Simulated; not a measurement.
# GaSiH4OF (SMILES [F][GaH][O][SiH3]): B3LYP/6-31G(d) (Cartesian functions)

Aim: the vertical ionisation energy of GaSiH4OF at B3LYP/6-31G* (Cartesian functions), from 2 runs. 

The calculation is run with an electronic-structure code.

130 further runs of the same task are left out: 3 that didn't finish, 127 set aside as unsound or not needed.

## (1) The molecule

GaSiH4OF has 8 atoms, charge 0, and is taken as a singlet. As SMILES, `[F][GaH][O][SiH3]`. The coordinates come from a PBE0-D4/def2-TZVP relaxation. This is one conformer, not always the lowest.

Bond lengths: F1–Ga2 1.751 Å, Ga2–O3 1.763 Å, O3–Si4 1.639 Å, Ga2–H5 1.537 Å, Si4–H6 1.485 Å, Si4–H7 1.487 Å, Si4–H8 1.487 Å. Angles: F1–Ga2–O3 113.0°, Ga2–O3–Si4 138.2°, F1–Ga2–H5 121.9°, O3–Ga2–H5 125.1°, O3–Si4–H6 108.0°, O3–Si4–H7 111.0°, O3–Si4–H8 111.0°, H6–Si4–H7 109.1°, H6–Si4–H8 109.1°, H7–Si4–H8 108.7°.

## (2) A single-point energy at B3LYP/6-31G(d) (Cartesian functions)

Input file input.yaml:

```yaml
basis:
  gaussian: {orbitals: "6-31G*"}
crystal:
  periodic: [false, false, false]
  atoms:
    - symbol: F
      position_ang: [0.857100, 1.472000, 1.846200]
    - symbol: Ga
      position_ang: [1.323900, 1.220200, 0.177500]
    - symbol: O
      position_ang: [0.322200, 0.024800, -0.644000]
    - symbol: Si
      position_ang: [-0.952800, -0.945800, -0.299100]
    - symbol: H
      position_ang: [2.493100, 1.984200, -0.463100]
    - symbol: H
      position_ang: [-1.287500, -1.717200, -1.523200]
    - symbol: H
      position_ang: [-0.618600, -1.894300, 0.796900]
    - symbol: H
      position_ang: [-2.137300, -0.143800, 0.108800]
hamiltonian: {xc: {name: B3LYP}}
accuracy: high
output: {orbitals: {seedname: orbitals}}
```

On the command line:

```console
$ dft run input.yaml --threads 1 --pin off --max-ram 3480MiB --events-out events.jsonl --progress --plain --runs-dir runs
```

Standard output:

```text
Warning: RAYON_NUM_THREADS=1 ignored (pool sized by the plan → 1); use --threads N
Functional definition: B3LYP
  name "B3LYP"
  parameter a0 = 0.2
  parameter ax = 0.72
  parameter ac = 0.81
  exchange = (1 - a0 - ax)*slater_x + ax*b88_x + a0*exact_x
  correlation = (1 - ac)*vwn_rpa_c + ac*lyp_c
1890 factors; integrals over basis functions are off by at most 4.6e-9 eV
mean field evaluation 1: about -65073.3340 eV, gradient 6.8e1 eV
mean field evaluation 2: about -65039.2482 eV, gradient 1.5e2 eV
mean field evaluation 4: about -65080.6716 eV, gradient 1.3e1 eV
mean field evaluation 8: about -65081.0618 eV, gradient 3.5e-1 eV
mean field evaluation 16: about -65081.0621 eV, gradient 2.1e-5 eV
mean field -65081.06209039 eV, -2391.6849182936 hartree, gradient 7.0e-8 eV, S^2 0.000000; 0 other end points of the search recorded, 0 dependent functions left out
reference -65081.06213455 eV, -2391.6849199163 hartree; 33, 33 occupied and 59, 59 virtual orbitals, 1890 factors
Total energy: -65081.06213455 eV, -2391.6849199163 hartree
```

Run time: 6.9 s. Hardware: 1 thread of Intel Xeon Platinum 8488C (Sapphire Rapids), shared host; peak memory 0.36 GiB.

## (3) The doublet cation at the same level

Input file in.yaml:

```yaml
crystal:
  periodic: [false, false, false]
  atoms:
    - symbol: F
      position_ang: [0.857100, 1.472000, 1.846200]
    - symbol: Ga
      position_ang: [1.323900, 1.220200, 0.177500]
    - symbol: O
      position_ang: [0.322200, 0.024800, -0.644000]
    - symbol: Si
      position_ang: [-0.952800, -0.945800, -0.299100]
    - symbol: H
      position_ang: [2.493100, 1.984200, -0.463100]
    - symbol: H
      position_ang: [-1.287500, -1.717200, -1.523200]
    - symbol: H
      position_ang: [-0.618600, -1.894300, 0.796900]
    - symbol: H
      position_ang: [-2.137300, -0.143800, 0.108800]
basis:
  gaussian:
    orbitals: "6-31G*"
magnetization:
  spin_polarized: true
  initial_magnetization: 1
total_charge: 1
output: {orbitals: {seedname: orbitals}}
accuracy: high
hamiltonian:
  xc: {name: B3LYP}
```

On the command line:

```console
$ dft run in.yaml --threads 1 --pin off --max-ram 3480MiB --events-out events.jsonl --progress --plain --runs-dir runs
```

Standard output:

```text
Warning: RAYON_NUM_THREADS=1 ignored (pool sized by the plan → 1); use --threads N
[... 7 set-up lines as earlier in the session ...]
1889 factors; integrals over basis functions are off by at most 4.6e-9 eV
mean field evaluation 1: about -65050.5551 eV, gradient 7.4e1 eV
mean field evaluation 2: about -64860.9494 eV, gradient 2.0e2 eV
mean field evaluation 4: about -65055.3425 eV, gradient 5.7e1 eV
mean field evaluation 8: about -65070.0528 eV, gradient 5.6e-1 eV
mean field evaluation 16: about -65070.1688 eV, gradient 4.2e-2 eV
mean field evaluation 32: about -65070.1690 eV, gradient 2.0e-4 eV
mean field evaluation 64: about -65070.1534 eV, gradient 1.8e-2 eV
mean field evaluation 96: about -65070.1393 eV, gradient 8.2e-1 eV
mean field -65070.16897286 eV, -2391.2846036081 hartree, gradient 5.4e-8 eV, S^2 0.758348; 8 other end points of the search recorded, 0 dependent functions left out
reference -65070.16901787 eV, -2391.2846052620 hartree; 33, 32 occupied and 59, 60 virtual orbitals, 1889 factors
Total energy: -65070.16901787 eV, -2391.2846052620 hartree
```

It took 68 s on 1 thread of Intel Xeon Platinum 8488C (Sapphire Rapids), shared host; peak memory 0.58 GiB.

## (4) Outcome

Level: B3LYP/6-31G* (Cartesian functions).

```
                                          quantity           value
                    singlet GaSiH4OF: total energy  -2391.68492 Eh
                     singlet GaSiH4OF: HOMO energy        -8.44 eV
                     singlet GaSiH4OF: LUMO energy        -1.31 eV
                   singlet GaSiH4OF: HOMO–LUMO gap         7.12 eV
                      doublet cation: total energy  -2391.28461 Eh
doublet cation: HOMO energy (highest over α and β)       -14.77 eV
 doublet cation: LUMO energy (lowest over α and β)       -13.30 eV
                              doublet cation: ⟨S²⟩           0.758
vertical ionisation energy (to the doublet cation)       10.893 eV
```

In words: Removing an electron at fixed nuclei costs 10.89 eV (251 kcal/mol). −ε(HOMO) before ionisation, 8.44 eV, is 2.46 eV below this ionisation energy.
